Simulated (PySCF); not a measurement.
**C3H8SSi: geometry, spin-spin couplings**

Wanted: the spin-spin couplings of C3H8SSi (`[SiH3]SC1CC1`), by calculation.

The runs use PySCF 2.14.0, with density-fitted response routines of our own; the level of theory stands in each step. All values are computed, except where a source is named. Atoms count from 0, in the outputs and in this text.

## (1) Starting geometry

13 atoms, charge 0, multiplicity 1; geometry from: GFN2-xTB. The atoms were then displaced at random by about 0.01 Å, so the start is not that level's minimum.

Bonds of the start (Å): Si0–S1 2.13, S1–C2 1.79, C2–C3 1.50, C3–C4 1.47, C4–C2 1.51, Si0–H5 1.45, Si0–H6 1.44, Si0–H7 1.48, C2–H8 1.10, C3–H9 1.08, C3–H10 1.08, C4–H11 1.09, C4–H12 1.09.

## (2) Relaxing the molecule at PBE0-D3(BJ)/def2-SVP

What the job is given:

```
{"job": {"xc": "PBE0", "basis": "def2-SVP", "d3": "d3bj", "grid": 1, "shake": 0.01, "kind": "geom"}, "charge": 0, "multiplicity": 1}
Si    -2.337340     0.225820     0.248730
S     -0.571090     1.417010     0.302480
C      0.629980     0.094920     0.436030
C      1.056880    -0.690350    -0.773120
C      1.987320     0.285970    -0.198140
H     -2.307190    -0.608510    -0.931970
H     -2.397130    -0.559550     1.458590
H     -3.393340     1.254190     0.169190
H      0.591380    -0.399040     1.420360
H      0.544320    -0.437600    -1.693370
H      1.208890    -1.751390    -0.642280
H      2.865860    -0.071880     0.344100
H      2.127280     1.223520    -0.734680
```

Run with:

```
$ OMP_NUM_THREADS=1 python probes_run.py task.json out
```

The driver reads the jobs from task.json and runs them one after another.

The log of the run:

```text
step   0  E = -806.09852962  max force = 0.021614
step   1  E = -806.10294575  max force = 0.002126
step   2  E = -806.10300639  max force = 0.000725
step   3  E = -806.10302484  max force = 0.000498
step   4  E = -806.10302885  max force = 0.000469
step   5  E = -806.10303102  max force = 0.000261
optimisation converged
```

It took 29 s on 1 thread of Arm Neoverse V1, shared host; peak memory 0.51 GiB.

Step by step:

```csv
step,energy from step 0 (eV),largest force component (eV/Å)
0,0.0000,1.1114
1,-0.1202,0.1093
2,-0.1218,0.0373
3,-0.1223,0.0256
4,-0.1224,0.0241
5,-0.1225,0.0134
```

Distances of close pairs at the start and the end, largest changes first:

```csv
bond,before (Å),after (Å),change (Å)
Si0–H6,1.444,1.495,+0.051
Si0–H5,1.446,1.495,+0.049
C3–C4,1.466,1.497,+0.031
Si0–H7,1.476,1.491,+0.015
C3–H10,1.080,1.094,+0.014
Si0–S1,2.131,2.144,+0.013
C2–C4,1.510,1.499,-0.011
C3–H9,1.083,1.093,+0.010
```

The next job starts from the end point, and lists it.

```csv
at the end point,value
point group (found at 0.08 Å tolerance),C1
"rotational constants (GHz, main isotopes)","6.590, 1.885, 1.589"
dipole moment (D),1.55
```

## (3) J couplings: B3LYP/cc-pVTZ

What the job is given:

```
{"job": {"kind": "j", "xc": "B3LYP", "basis": "cc-pVTZ"}, "charge": 0, "multiplicity": 1}
Si    -2.343524     0.260019     0.347049
S     -0.561298     1.441331     0.505689
C      0.650348     0.110168     0.533685
C      0.939503    -0.694415    -0.701608
C      1.931699     0.316815    -0.216974
H     -2.348500    -0.552040    -0.907821
H     -2.486186    -0.668761     1.509553
H     -3.477028     1.229242     0.329761
H      0.715108    -0.404435     1.497782
H      0.368396    -0.453410    -1.602150
H      1.163790    -1.756923    -0.572988
H      2.854892    -0.029817     0.254776
H      2.031847     1.243144    -0.788890
```

Method: B3LYP/cc-pVTZ indirect spin-spin coupling, non-relativistic, gas phase.

The log of the run:

```text
coarse grid: 11472 points
cycle   1  E = -806.8738102023  dE =  3.817e-01  |g| = 3.437e-01  |ddm| = 7.057e+00
cycle   2  E = -806.8607511958  dE =  1.306e-02  |g| = 4.122e-01  |ddm| = 1.436e+00
cycle   3  E = -806.9054915462  dE = -4.474e-02  |g| = 4.871e-02  |ddm| = 7.334e-01
cycle   4  E = -806.9059506877  dE = -4.591e-04  |g| = 2.757e-02  |ddm| = 9.936e-02
cycle   5  E = -806.9061430771  dE = -1.924e-04  |g| = 6.704e-03  |ddm| = 4.361e-02
cycle   6  E = -806.9061526629  dE = -9.586e-06  |g| = 1.968e-03  |ddm| = 1.222e-02
final grid: 100272 points
cycle   7  E = -806.9107205635  dE = -4.671e-05  |g| = 5.333e-03  |ddm| = 9.248e-02
cycle   8  E = -806.9107145467  dE =  6.017e-06  |g| = 7.165e-03  |ddm| = 1.998e-02
cycle   9  E = -806.9107274038  dE = -1.286e-05  |g| = 3.113e-04  |ddm| = 1.121e-02
cycle  10  E = -806.9107274229  dE = -1.907e-08  |g| = 1.911e-04  |ddm| = 7.142e-04
cycle  11  E = -806.9107274321  dE = -9.271e-09  |g| = 6.457e-05  |ddm| = 3.282e-04
cycle  12  E = -806.9107274331  dE = -9.668e-10  |g| = 1.047e-05  |ddm| = 1.079e-04
converged SCF energy = -806.9107274331

Indirect spin-spin couplings (Hz)
  i      j    bonds     total        FC       PSO       DSO        SD
  0 Si   1 S    1     23.605    21.414     3.834    -0.013    -1.630
  0 Si   2 C    2      1.002     0.712     0.212    -0.017     0.095
  0 Si   3 C    3     -3.153    -3.236     0.069    -0.007     0.020
  0 Si   4 C    3     -4.580    -4.729     0.042     0.049     0.058
  0 Si   5 H    1   -170.737  -171.228     0.702    -0.214     0.003
  0 Si   6 H    1   -169.848  -170.365     0.710    -0.204     0.011
  0 Si   7 H    1   -165.541  -166.010     0.644    -0.196     0.021
  0 Si   8 H    3     -0.424    -0.547     0.057     0.025     0.040
  0 Si  10 H    4     -0.719    -0.795    -0.032     0.073     0.035
  0 Si  11 H    4     -1.103    -1.210    -0.127     0.220     0.014
  0 Si  12 H    4      0.594     0.478    -0.073     0.179     0.010
  1 S    2 C    1    -17.147   -18.221     1.024     0.050         -
  1 S    3 C    2     -0.654    -0.353    -0.296    -0.004         -
  1 S    4 C    2      3.087     3.223    -0.134    -0.002         -
  1 S    5 H    2      1.517     1.651    -0.071    -0.063         -
  1 S    6 H    2      1.571     1.707    -0.071    -0.065         -
  1 S    7 H    2      9.143     9.203    -0.016    -0.044         -
  1 S    8 H    2      2.675     2.537     0.180    -0.043         -
  1 S    9 H    3      1.940     1.950    -0.030     0.020         -
  1 S   10 H    3     -0.348    -0.224    -0.017    -0.107         -
  1 S   11 H    3      1.852     1.910     0.040    -0.099         -
  1 S   12 H    3      2.137     2.053     0.054     0.031         -
  2 C    3 C    1      9.428    10.311    -1.111     0.229         -
  2 C    4 C    1      9.990    10.876    -1.111     0.225         -
  2 C    5 H    3      1.468     1.468    -0.067     0.066         -
  2 C    6 H    3      1.648     1.622    -0.088     0.113         -
  2 C    7 H    3      8.347     8.647     0.078    -0.378         -
  2 C    8 H    1    167.886   166.285     0.467     1.133         -
  2 C    9 H    2     -2.937    -3.094     0.316    -0.159         -
  2 C   10 H    2     -0.999    -1.161     0.361    -0.198         -
  2 C   11 H    2     -1.190    -1.333     0.354    -0.211         -
  2 C   12 H    2     -2.969    -3.102     0.314    -0.182         -
  3 C    4 C    1     12.478    13.236    -0.940     0.182         -
  3 C    7 H    4      0.475     0.644     0.106    -0.275         -
  3 C    8 H    2      0.247     0.166     0.326    -0.245         -
  3 C    9 H    1    154.624   152.830     0.930     0.865         -
  3 C   10 H    1    151.907   150.048     1.052     0.808         -
  3 C   11 H    2     -1.903    -1.979     0.421    -0.345         -
  3 C   12 H    2     -1.610    -1.687     0.374    -0.297         -
  4 C    7 H    4      1.595     1.751     0.148    -0.304         -
  4 C    8 H    2     -0.721    -0.794     0.324    -0.251         -
  4 C    9 H    2     -1.584    -1.665     0.371    -0.290         -
  4 C   10 H    2     -1.768    -1.842     0.415    -0.341         -
  4 C   11 H    1    153.109   151.275     1.046     0.788         -
  4 C   12 H    1    154.455   152.675     0.946     0.834         -
  5 H    6 H    2     13.553    14.564     0.724    -1.736         -
  5 H    7 H    2      5.385     6.491     0.794    -1.900         -
  5 H    9 H    5      0.563    -0.092    -1.174     1.829         -
  5 H   10 H    5      0.435     0.218     0.007     0.210         -
  6 H    7 H    2      5.083     6.190     0.818    -1.925         -
  6 H    8 H    4      0.798     0.430    -0.561     0.929         -
  6 H    9 H    5     -0.280     0.004     0.268    -0.552         -
  6 H   11 H    5     -0.171    -0.011     0.576    -0.736         -
  6 H   12 H    5     -0.261     0.130     0.690    -1.080         -
  7 H    8 H    4     -1.218    -0.436     0.602    -1.384         -
  7 H    9 H    5     -0.449     0.076     0.211    -0.736         -
  7 H   10 H    5     -0.631    -0.090     0.620    -1.160         -
  7 H   11 H    5      0.533     0.968     0.716    -1.152         -
  7 H   12 H    5     -0.526    -0.078     0.431    -0.880         -
  8 H    9 H    3      4.014     4.251     2.295    -2.532         -
  8 H   10 H    3      6.824     6.590     0.292    -0.057         -
  8 H   11 H    3      7.809     7.588     0.291    -0.069         -
  8 H   12 H    3      3.978     4.242     2.311    -2.575         -
  9 H   10 H    2     -4.166    -4.210     2.820    -2.775         -
  9 H   11 H    3      5.804     6.085     2.385    -2.667         -
  9 H   12 H    3      9.311     9.089     0.319    -0.097         -
 10 H   11 H    3      8.649     8.563     0.512    -0.427         -
 10 H   12 H    3      5.823     6.113     2.392    -2.683         -
 11 H   12 H    2     -4.245    -4.246     2.870    -2.869         -
```

Wall time 44 s (1 thread of Arm Neoverse V1, shared host); peak memory 1 GiB.

The basis is not made for couplings: without tight functions at the nuclei these values are rough.

A choice of the couplings up to four bonds, sorted by the number of bonds, with means over like pairs; isotopes 13C, 1H, 33S, 29Si:

```csv
pair,bonds,J (Hz),Fermi contact (Hz),dihedral (°)
Si0–H5,1,-168.7,-169.2,–
C2–H8,1,167.9,166.3,–
C3–H9,1,154.5,152.8,–
C3–H10,1,152.5,150.7,–
Si0–S1,1,23.6,21.4,–
S1–C2,1,-17.1,-18.2,–
C3–C4,1,12.5,13.2,–
C2–C3,1,9.7,10.6,–
H5–H6,2,8.0,9.1,–
H9–H10,2,-4.2,-4.2,–
S1–H5,2,4.1,4.2,–
C2–H9,2,-3.0,-3.1,–
S1–H8,2,2.7,2.5,–
C3–H11,2,-1.8,-1.9,–
C3–H12,2,-1.6,-1.7,–
S1–C3,2,1.2,1.4,–
C2–H10,2,-1.1,-1.2,–
H9–H12,3,9.3,9.1,0
H10–H11,3,8.6,8.6,0
H8–H10,3,7.3,7.1,2
H9–H11,3,5.8,6.1,-146
H8–H9,3,4.0,4.2,145
Si0–C3,3,-3.9,-4.0,–
C2–H5,3,3.8,3.9,–
S1–H9,3,2.0,2.0,-1
```

The spin-dipole term was solved for some atoms only; pairs without it lack that part.

The response was solved for the nuclei of C, H, Si alone, so couplings that need other nuclei can be missing.

Quadrupole couplings from the field gradients of the same density:

```csv
atom,isotope,eQq/h (MHz),η
S1,33S,34.0,0.80
```

## (4) J couplings: B3LYP/6-31G*

Settings changed since step 3:

```diff
@@ -1,2 +1,2 @@
-{"job": {"kind": "j", "xc": "B3LYP", "basis": "cc-pVTZ"}, "charge": 0, "multiplicity": 1}
+{"job": {"kind": "j", "xc": "B3LYP", "basis": "6-31G*"}, "charge": 0, "multiplicity": 1}
 Si    -2.343524     0.260019     0.347049
```

Level: B3LYP/6-31G* indirect spin-spin coupling, non-relativistic, gas phase.

The log of the run:

```text
coarse grid: 11472 points
cycle   1  E = -806.8249247845  dE =  4.043e-01  |g| = 3.276e-01  |ddm| = 3.244e+00
cycle   2  E = -806.8149952631  dE =  9.930e-03  |g| = 3.838e-01  |ddm| = 8.595e-01
cycle   3  E = -806.8577711273  dE = -4.278e-02  |g| = 3.377e-02  |ddm| = 4.902e-01
cycle   4  E = -806.8579988877  dE = -2.278e-04  |g| = 1.964e-02  |ddm| = 7.210e-02
cycle   5  E = -806.8581005876  dE = -1.017e-04  |g| = 4.905e-03  |ddm| = 2.626e-02
cycle   6  E = -806.8581063821  dE = -5.795e-06  |g| = 1.073e-03  |ddm| = 5.738e-03
final grid: 100272 points
cycle   7  E = -806.7917859718  dE = -1.205e-05  |g| = 4.555e-03  |ddm| = 1.340e-02
cycle   8  E = -806.7917819119  dE =  4.060e-06  |g| = 6.030e-03  |ddm| = 1.034e-02
cycle   9  E = -806.7917915951  dE = -9.683e-06  |g| = 3.090e-04  |ddm| = 6.292e-03
cycle  10  E = -806.7917916181  dE = -2.294e-08  |g| = 1.519e-04  |ddm| = 5.838e-04
cycle  11  E = -806.7917916239  dE = -5.792e-09  |g| = 2.888e-05  |ddm| = 1.612e-04
cycle  12  E = -806.7917916241  dE = -2.171e-10  |g| = 8.038e-06  |ddm| = 4.740e-05
converged SCF energy = -806.7917916241

Indirect spin-spin couplings (Hz)
  i      j    bonds     total        FC       PSO       DSO        SD
  0 Si   1 S    1     15.190    12.941     3.793    -0.013    -1.531
  0 Si   2 C    2      1.396     1.154     0.172    -0.017     0.088
  0 Si   3 C    3     -3.424    -3.481     0.042    -0.007     0.022
  0 Si   4 C    3     -4.565    -4.695     0.025     0.049     0.055
  0 Si   5 H    1   -197.058  -197.301     0.917    -0.243    -0.432
  0 Si   6 H    1   -195.811  -196.101     0.951    -0.233    -0.429
  0 Si   7 H    1   -190.005  -190.240     0.887    -0.224    -0.429
  0 Si   8 H    3     -0.372    -0.447     0.008     0.023     0.045
  0 Si  10 H    4     -0.690    -0.761    -0.036     0.072     0.035
  0 Si  11 H    4     -0.947    -1.064    -0.117     0.218     0.016
  0 Si  12 H    4      0.584     0.486    -0.089     0.178     0.009
  1 S    2 C    1     -9.212   -10.269     1.006     0.051         -
  1 S    3 C    2     -0.397    -0.114    -0.278    -0.004         -
  1 S    4 C    2      2.857     2.993    -0.134    -0.002         -
  1 S    5 H    2      1.451     1.507     0.006    -0.061         -
  1 S    6 H    2      1.501     1.559     0.004    -0.063         -
  1 S    7 H    2      8.188     8.202     0.028    -0.042         -
  1 S    8 H    2      1.839     1.818     0.061    -0.040         -
  1 S    9 H    3      1.757     1.772    -0.035     0.021         -
  1 S   10 H    3     -0.371    -0.211    -0.055    -0.106         -
  1 S   11 H    3      1.490     1.608    -0.020    -0.098         -
  1 S   12 H    3      1.787     1.754     0.000     0.032         -
  2 C    3 C    1     22.079    22.623    -0.775     0.231         -
  2 C    4 C    1     23.576    24.139    -0.790     0.228         -
  2 C    5 H    3      1.552     1.540    -0.057     0.069         -
  2 C    6 H    3      1.521     1.484    -0.079     0.116         -
  2 C    7 H    3      8.214     8.562     0.026    -0.373         -
  2 C    8 H    1    185.411   184.017     0.203     1.191         -
  2 C    9 H    2     -3.336    -3.422     0.234    -0.147         -
  2 C   10 H    2     -1.512    -1.627     0.303    -0.189         -
  2 C   11 H    2     -1.640    -1.726     0.288    -0.202         -
  2 C   12 H    2     -3.441    -3.496     0.224    -0.169         -
  3 C    4 C    1     24.805    25.294    -0.675     0.186         -
  3 C    5 H    4      0.205     0.076    -0.104     0.233         -
  3 C    7 H    4      0.392     0.609     0.056    -0.272         -
  3 C    8 H    2     -0.076    -0.104     0.261    -0.232         -
  3 C    9 H    1    175.568   174.091     0.545     0.932         -
  3 C   10 H    1    171.583   170.076     0.630     0.876         -
  3 C   11 H    2     -2.190    -2.166     0.308    -0.333         -
  3 C   12 H    2     -2.271    -2.261     0.275    -0.285         -
  4 C    6 H    4     -0.234    -0.119     0.111    -0.225         -
  4 C    7 H    4      1.605     1.804     0.103    -0.302         -
  4 C    8 H    2     -1.367    -1.383     0.254    -0.238         -
  4 C    9 H    2     -2.264    -2.263     0.277    -0.278         -
  4 C   10 H    2     -2.201    -2.179     0.306    -0.329         -
  4 C   11 H    1    172.721   171.240     0.625     0.856         -
  4 C   12 H    1    176.009   174.558     0.551     0.900         -
  5 H    6 H    2     13.085    14.577     0.167    -1.659         -
  5 H    7 H    2      4.807     6.420     0.213    -1.825         -
  5 H    8 H    4     -0.176     0.224     0.209    -0.609         -
  5 H    9 H    5      1.123     0.092    -0.781     1.812         -
  5 H   10 H    5      0.452     0.250    -0.013     0.216         -
  5 H   11 H    5     -0.154     0.194     0.567    -0.914         -
  5 H   12 H    5     -0.189     0.031     0.253    -0.473         -
  6 H    7 H    2      4.382     5.999     0.233    -1.851         -
  6 H    8 H    4      0.978     0.480    -0.435     0.933         -
  6 H    9 H    5     -0.410     0.024     0.104    -0.538         -
  6 H   11 H    5     -0.334    -0.015     0.408    -0.728         -
  6 H   12 H    5     -0.439     0.165     0.465    -1.069         -
  7 H    8 H    4     -1.461    -0.407     0.313    -1.366         -
  7 H    9 H    5     -0.543     0.123     0.060    -0.726         -
  7 H   10 H    5     -0.859    -0.074     0.361    -1.146         -
  7 H   11 H    5      0.274     0.940     0.474    -1.141         -
  7 H   12 H    5     -0.694    -0.079     0.257    -0.872         -
  8 H    9 H    3      3.151     4.035     1.603    -2.487         -
  8 H   10 H    3      7.007     6.981     0.043    -0.017         -
  8 H   11 H    3      7.950     7.941     0.040    -0.031         -
  8 H   12 H    3      3.068     3.984     1.614    -2.530         -
  9 H   10 H    2     -7.497    -6.515     1.656    -2.637         -
  9 H   11 H    3      4.981     5.964     1.638    -2.621         -
  9 H   12 H    3      9.726     9.738     0.048    -0.060         -
 10 H   11 H    3      9.056     9.257     0.187    -0.388         -
 10 H   12 H    3      4.927     5.922     1.642    -2.637         -
 11 H   12 H    2     -7.601    -6.551     1.681    -2.731         -
```

It took 8.6 s on 1 thread of Arm Neoverse V1, shared host; peak memory 0.54 GiB.

The basis is not made for couplings: without tight functions at the nuclei these values are rough.

Key values: J(Si0,H5) -194.3 Hz, J(C2,H8) 185.4 Hz, J(C3,H9) 175.8 Hz (means over like pairs).

## (5) Comparing the runs: spin-spin couplings

Couplings (Hz), each a mean over the pairs like the one named, with basis size and wall time:

```csv
run,Si0–H5,C2–H8,C3–H9,C3–H10,Si0–S1,S1–C2,C3–C4,functions,time
B3LYP/cc-pVTZ,-168.7,167.9,154.5,152.5,23.6,-17.1,12.5,270,44 s
B3LYP/6-31G*,-194.3,185.4,175.8,172.2,15.2,-9.2,24.8,94,8.6 s
```

## (6) Outcome

| quantity | value |
| --- | --- |
| point group | C1 |
| rotational constants (main isotopes) | 6.59, 1.88, 1.59 GHz |
| largest coupling of the table (B3LYP/cc-pVTZ) | ¹J(Si,H) Si0–H5, -168.7 Hz |
| range of J(Si0,H5), mean over like pairs | -194.3 to -168.7 Hz |

**Reading.** Relaxing lowered the energy by 0.122 eV in 5 steps; the close pair that moved most is Si0–H6, from 1.444 to 1.495 Å. No frequency check was run at this level, so the end point may be a saddle. Of the pairs tabulated at B3LYP/cc-pVTZ, Si0–H5 (mean over like pairs) couples most strongly (-168.7 Hz; Fermi contact -169.2 Hz). Couplings across rotatable bonds belong to this one conformer; where others are populated, the observed values are averages. The coupling Si0–H5, as a mean over pairs of its kind, runs from -194.3 Hz (B3LYP/6-31G*) to -168.7 Hz (B3LYP/cc-pVTZ). Couplings from bases without tight functions are rough.
